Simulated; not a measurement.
# Co3H: one candidate structure, part 3 of 3

Aim: relax Co3H from this start, ReO3 type (Pm-3m, No. 221), and see where it ends.

DFT PBE, scalar-relativistic, plane waves, PAW. Earlier steps stand in the parts before.

### Step 5. Changed: xc rpbe

Contents of input.yaml:

```yaml
crystal:
  lattice:
    - [3.4934002233, 0.0, 0.0]
    - [0.0, 3.4934002233, 0.0]
    - [0.0, 0.0, 3.4934002233]
  atoms:
    - { symbol: Co, position: [0.5, 0.0, 0.0], spin: 1.7 }
    - { symbol: Co, position: [0.0, 0.5, 0.0], spin: 1.7 }
    - { symbol: Co, position: [0.0, 0.0, 0.5], spin: 1.7 }
    - { symbol: H, position: [0.0, 0.0, 0.0] }
basis:
  ecutwfc: 420
kpoints:
  mp_grid: { grid: [14, 14, 14] }
hamiltonian:
  xc: rpbe
scf:
  occupations: { method: gaussian, width: 0.1 }
output:
  forces: true
  eigenvalues: true
  stress: true
magnetization:
  spin_polarized: true
```

Launch:

```sh
> dft run input.yaml --threads 1 --pin off --max-ram 2560MiB --backend cpu --events-out ev --progress --plain --runs-dir out
```

Output:

```text
Warning: RAYON_NUM_THREADS=1 ignored (pool sized by the plan → 1); use --threads N
Engine: dft, aarch64-unknown-linux-gnu
Pseudopotentials: kind: paw
Pseudopotential: Co, paw, valence charge 17, recommended cutoff 420 eV (normal), Co.paw
Pseudopotential: H, paw, valence charge 1, recommended cutoff 420 eV (normal), H.paw
Functional definition: RPBE
  parameter kappa = 0.804
  parameter beta = 0.06672455060314922
  exchange = rpbe_x(kappa = kappa, mu = beta*pi^2/3)
  correlation = pbe_c(beta = beta)
Crystal: 4 atoms, lattice volume = 42.633 Å³
Basis set: ecut = 420 eV, 847 PW (Γ), exchange–correlation on 48×48×48 points (8 copies of the dense FFT grid, shifted against one another)
Bands: 35, of which v1, the nominal top of the filled ones, is band 26 counted from 1 (25 counted from 0)
Symmetry: 48 space group operations
Space group: Pm-3m (ITA 221), of the structure as read, at distance tolerance 3.5e-5 Å
Magnetic group: BNS 221.92 (UNI 1594), of the structure as read, at distance tolerance 3.5e-5 Å
k-points: 120 of 2744
Non-local potential: Co, projectors of the file, l = 0: 3, l = 1: 2, l = 2: 3, l = 3: 1
Non-local potential: H, projectors of the file, l = 0: 2, l = 1: 1
PAW form: soft (Blöchl's): semilocal exchange-correlation on the pseudo side does not see the compensation charge
PAW frozen core: Co, regenerated for the run's functional, and the local potential with it (the file was generated under x = pbe(κ = 0.804, μ = 0.2195149727645171), c = pbe(β = 0.06672455060314922))
PAW one-centre angular grid: Co, 590 points (default); XC on 64 Gauss nodes
PAW one-centre angular grid: H, 110 points (default); XC on 64 Gauss nodes
Initial density: superposition of atomic densities (chi_scale 0.1, normalization cell)
Starting moments: Σ|m| = 5.1 μB on 3 of 4 sites
Initial wavefunctions: pseudopotential atomic-orbital guess
Functional: x = rpbe, c = pbe(β = 0.06672455060314922)
SCF iter   1: F=—  HF=-15405.157688 eV  |F-HF|=—  |Δ(HF+E_count)|=         —  Δρ=1.00e-1 (↑2.97e-2 ↓1.00e-1)  dr2=2.17e0  dr2_m=1.42e0  M=5.740 μB ∫|m|=5.876 μB  β_m=0.30  ethr=3.10e-3  ⟨swp⟩=6.0  Hψ=29395  notcnv=0  defer=10
Mixer restart at iter 1: flushing history
preconditioner: auto → Kerker (q_TF=auto, 2.820 Å⁻¹)  [metal: Δε(μ)=0.001 eV  Ē_g=7.838 eV  σ=0.100 eV  W_gap=0.01  n_scr=18 (ndim 8)  ℏωp=30.1 eV  f_vac=0.004  D(μ)=4.63/eV (n_scr^D=80)]
spin=Collinear: Kerker preconditioning applied to the charge; magnetization (m = ρ↑ − ρ↓) channel mixes plain (no charge-response kernel on spin).
SCF iter   2: F=—  HF=-15404.785335 eV  |F-HF|=—  |Δ(HF+E_count)|=   3.72e-1  Δρ=4.47e-2 (↑3.99e-2 ↓4.47e-2)  dr2=5.05e-1  dr2_m=6.21e-1  M=5.583 μB ∫|m|=5.764 μB  β_m=0.44  ethr=3.10e-3  ⟨swp⟩=2.5  Hψ=13600  notcnv=0  defer=615
SCF iter   3: F=—  HF=-15406.218647 eV  |F-HF|=—  |Δ(HF+E_count)|=    1.43e0  Δρ=1.59e-2 (↑1.59e-2 ↓1.15e-2)  dr2=2.88e-1  dr2_m=3.64e-2  M=5.304 μB ∫|m|=5.579 μB  β_m=0.55  ethr=9.72e-4  ⟨swp⟩=2.1  Hψ=13086  notcnv=0  defer=614
SCF iter   4: F=—  HF=-15406.785690 eV  |F-HF|=—  |Δ(HF+E_count)|=   5.67e-1  Δρ=1.75e-2 (↑9.69e-3 ↓1.75e-2)  dr2=3.21e-1  dr2_m=1.14e-2  M=5.061 μB ∫|m|=5.422 μB  β_m=0.77  ethr=5.54e-4  ⟨swp⟩=2.1  Hψ=11062  notcnv=0  defer=605
SCF iter   5: F=—  HF=-15406.897184 eV  |F-HF|=—  |Δ(HF+E_count)|=   1.11e-1  Δρ=7.05e-3 (↑3.08e-3 ↓7.05e-3)  dr2=2.66e-2  dr2_m=3.35e-3  M=4.884 μB ∫|m|=5.328 μB  β_m=0.89  ethr=5.54e-4  ⟨swp⟩=2.0  Hψ=13697  notcnv=0  defer=619
SCF iter   6: F=—  HF=-15406.890439 eV  |F-HF|=—  |Δ(HF+E_count)|=   6.75e-3  Δρ=3.11e-3 (↑2.52e-3 ↓3.11e-3)  dr2=7.04e-3  dr2_m=8.27e-5  M=4.879 μB ∫|m|=5.342 μB  β_m=0.94  ethr=5.11e-5  ⟨swp⟩=2.2  Hψ=12137  notcnv=0  defer=589
SCF iter   7: F=—  HF=-15406.892720 eV  |F-HF|=—  |Δ(HF+E_count)|=   2.28e-3  Δρ=7.47e-4 (↑4.68e-4 ↓7.47e-4)  dr2=2.87e-4  dr2_m=8.23e-5  M=4.894 μB ∫|m|=5.356 μB  β_m=0.97  ethr=1.35e-5  ⟨swp⟩=2.0  Hψ=11939  notcnv=0  defer=609
SCF iter   8: F=—  HF=-15406.892892 eV  |F-HF|=—  |Δ(HF+E_count)|=   1.72e-4  Δρ=2.47e-4 (↑2.47e-4 ↓2.29e-4)  dr2=2.13e-5  dr2_m=1.67e-5  M=4.893 μB ∫|m|=5.356 μB  β_m=0.99  ethr=5.52e-7  ⟨swp⟩=2.4  Hψ=12117  notcnv=0  defer=609
SCF iter   9: F=—  HF=-15406.892909 eV  |F-HF|=—  |Δ(HF+E_count)|=   1.79e-5  Δρ=7.17e-5 (↑3.80e-5 ↓7.17e-5)  dr2=3.43e-6  dr2_m=2.55e-7  M=4.894 μB ∫|m|=5.357 μB  β_m=0.99  ethr=4.10e-8  ⟨swp⟩=2.0  Hψ=10693  notcnv=0  defer=610
SCF iter  10: F=—  HF=-15406.892912 eV  |F-HF|=—  |Δ(HF+E_count)|=   2.63e-6  Δρ=2.76e-5 (↑8.38e-6 ↓2.76e-5)  dr2=2.71e-7  dr2_m=7.87e-8  M=4.894 μB ∫|m|=5.357 μB  β_m=1.00  ethr=6.60e-9  ⟨swp⟩=2.0  Hψ=11809  notcnv=0  defer=610
SCF iter  11: F=—  HF=-15406.892912 eV  |F-HF|=—  |Δ(HF+E_count)|=   1.45e-7  Δρ=1.39e-5 (↑3.26e-6 ↓1.39e-5)  dr2=6.55e-8  dr2_m=1.72e-8  M=4.894 μB ∫|m|=5.357 μB  β_m=1.00  ethr=5.21e-10  ⟨swp⟩=2.0  Hψ=10912  notcnv=0  defer=610
SCF iter  12: F=-15406.892912 eV  HF=-15406.892912 eV  |F-HF|=9.93e-9  |Δ(HF+E_count)|=   6.41e-9  Δρ=5.89e-6 (↑1.71e-6 ↓5.89e-6)  dr2=1.39e-8  dr2_m=2.11e-9  M=4.894 μB ∫|m|=5.357 μB  ethr=1.26e-10  ⟨swp⟩=7.9  Hψ=33164  notcnv=0
SCF 1 converged in 12 iterations: F = -15406.892912 eV  dr2 = 1.39e-8
SCF converged after 12 iterations
Magnetization: 4.8942 μB (28.4471 up, 23.5529 down)
Absolute magnetization: 5.3573 μB (∫|ρ↑−ρ↓|, with the PAW one-centre terms)
Spin contamination: 0.0927 ħ² per cell (⟨S²⟩ above its minimum at these occupations)
Per-site moments (μB) at R_I (Å): [(1.5503390787846298, 0.720513796055625), (1.5503390787846294, 0.720513796055625), (1.5503390787846303, 0.720513796055625), (-0.022598878659693712, 0.720513796055625)]
Free energy (F): -15406.892912 eV
Harris-Foulkes:  -15406.892912 eV  (|F-HF|=9.93e-9)
Internal energy: -15406.868666 eV  (E = F + TS)
E sigma→0 (E₀):  -15406.880789 eV
Entropy (-TS):   -0.024247 eV (-6.062 meV/atom)
Fermi energy:    14.075855 eV
--- Per-component energies (eV) ---
  E_band       = -967.476179
  E_kinetic    = 1372.628812
  E_local      = -10234.316632  (includes V_loc(G=0)·N_el)
  E_nonlocal   = 1373.679449
  E_hartree    = 4311.234641
  E_xc         = -483.767584
  E_vxc        = -623.078641  (∫ρ·V_xc dr)
  E_paw        = -4568.517330  (= ΣΔE_a)
  E_vpaw       = -1478.873037  (= ΣTr[D̂ρ^β])
  E_aug_tail   = -0.000915  (compensation charges beyond the density's cutoff)
  E_ewald      = -7177.670146
  E_core_change = -0.138959  (= ΣΔE_core)
  E_smearing   = -0.024247  (= −TS)
  E_closure    = 0.000000  (closes the sum)
  Σ components = -15406.892912   (vs F -15406.892912, Δ=0.00e0)
--- Forces (eV/Å), atoms counted from 1 ---
  atom   1  Co     0.00000000    -0.00000000     0.00000000
  atom   2  Co     0.00000000    -0.00000000     0.00000000
  atom   3  Co     0.00000000     0.00000000    -0.00000000
  atom   4  H     -0.00000000     0.00000000     0.00000000
  max |Σ_I F_I| component: 1.44e-28 eV/Å
--- Stress (GPa, compression-positive) ---
        4.249486       0.000000       0.000000
       -0.000000       4.249486       0.000000
        0.000000       0.000000       4.249486
  P = ⅓ Tr σ = 4.2495 GPa (42.495 kbar)
--- Band table (eV; the first three rows and the last of 240) ---
  k-point 0 ↑: bands = ["-82.1845", "-82.1243", "-82.1243", "-45.4874", "-45.4874", "-45.4874", "-45.3222", "-45.3222", "-45.3222", "-45.2535", "-45.2535", "-45.2535", "2.8369", "8.3630", "9.9573", "9.9573", "9.9573", "10.3583", "10.3583", "12.1608", "12.1608", "12.1608", "12.6468", "12.6468", "13.4438", "13.6156", "13.6156", "13.6156", "17.4186", "17.4186", "17.4186", "20.1887", "23.5215", "23.5215", "29.8470"]
  k-point 1 ↑: bands = ["-82.1838", "-82.1249", "-82.1242", "-45.4857", "-45.4857", "-45.4847", "-45.3226", "-45.3226", "-45.3223", "-45.2566", "-45.2547", "-45.2547", "2.8859", "8.4071", "9.9687", "9.9798", "9.9798", "10.3601", "10.3945", "12.1475", "12.1487", "12.1487", "12.6085", "12.6474", "13.4192", "13.5110", "13.5110", "13.6157", "16.9182", "17.5772", "17.5772", "20.3985", "23.5374", "23.9015", "29.0528"]
  k-point 2 ↑: bands = ["-82.1818", "-82.1268", "-82.1242", "-45.4810", "-45.4810", "-45.4768", "-45.3240", "-45.3240", "-45.3226", "-45.2657", "-45.2580", "-45.2580", "3.0277", "8.5365", "10.0013", "10.0470", "10.0470", "10.3639", "10.5001", "12.1095", "12.1105", "12.1105", "12.4954", "12.6487", "13.2464", "13.2464", "13.3463", "13.6158", "15.8800", "18.0054", "18.0054", "20.6559", "23.5857", "24.9520", "27.9967"]
  k-point 119 ↓: bands = ["-80.1037", "-80.1037", "-80.1037", "-43.7200", "-43.3937", "-43.3937", "-43.3937", "-43.3758", "-43.3758", "-43.1825", "-43.1825", "-43.1825", "6.9695", "10.2223", "10.2223", "10.2223", "11.1440", "12.8600", "12.8600", "12.8600", "13.8623", "13.8623", "13.8623", "14.7096", "14.7096", "15.1801", "15.1801", "15.1801", "15.6820", "15.6820", "15.6820", "20.4348", "20.4348", "20.4348", "22.2235"]
```

Run time: 20 s. Hardware: 1 thread of Arm Neoverse V2, shared host; peak memory 0.54 GiB.

| run | ending | energy change | pressure (GPa) | gap (eV) | abs. moment (μB) | force (eV/Å) | cycles | time |
| --- | --- | --- | --- | --- | --- | --- | --- | --- |
| step 4 | converged | - | 0.0 | 0.00 | 5.27 | 0.00 | - | 71 s |
| variant | converged | not comparable | 4.2 | 0.00 | 5.36 | 0.00 | 12 | 20 s |

A change of functional puts the total energy on another scale; the pressure goes from 0.0 to 4.2 GPa and the absolute moment goes from 5.27 to 5.36 μB. At this fixed cell a higher pressure means that this functional prefers a larger volume than the reference.

### Step 6. Results

What follows sums up all 3 parts. Changes of volume or cell count from the first structure of part 1.

Formation energies count from the elements, computed with the same settings in runs not shown here.

```
                          quantity                                                                      value
                              cell  a = 3.493 Å, b = 3.493 Å, c = 3.493 Å, α = 90.00°, β = 90.00°, γ = 90.00°
                       space group                                                            Pm-3m (No. 221)
                            volume                                                              10.66 Å³/atom
                   gap on the mesh                                                               none (metal)
formation energy from the elements                                                             +0.553 eV/atom
                    largest moment                                                                    1.53 μB
```

The space group stayed Pm-3m, and from the first guess the volume went from 9.34 to 10.66 Å³/atom. The formation energy of +0.55 eV/atom is positive, so the elements lie lower than this structure; another structure of the compound can lie lower.
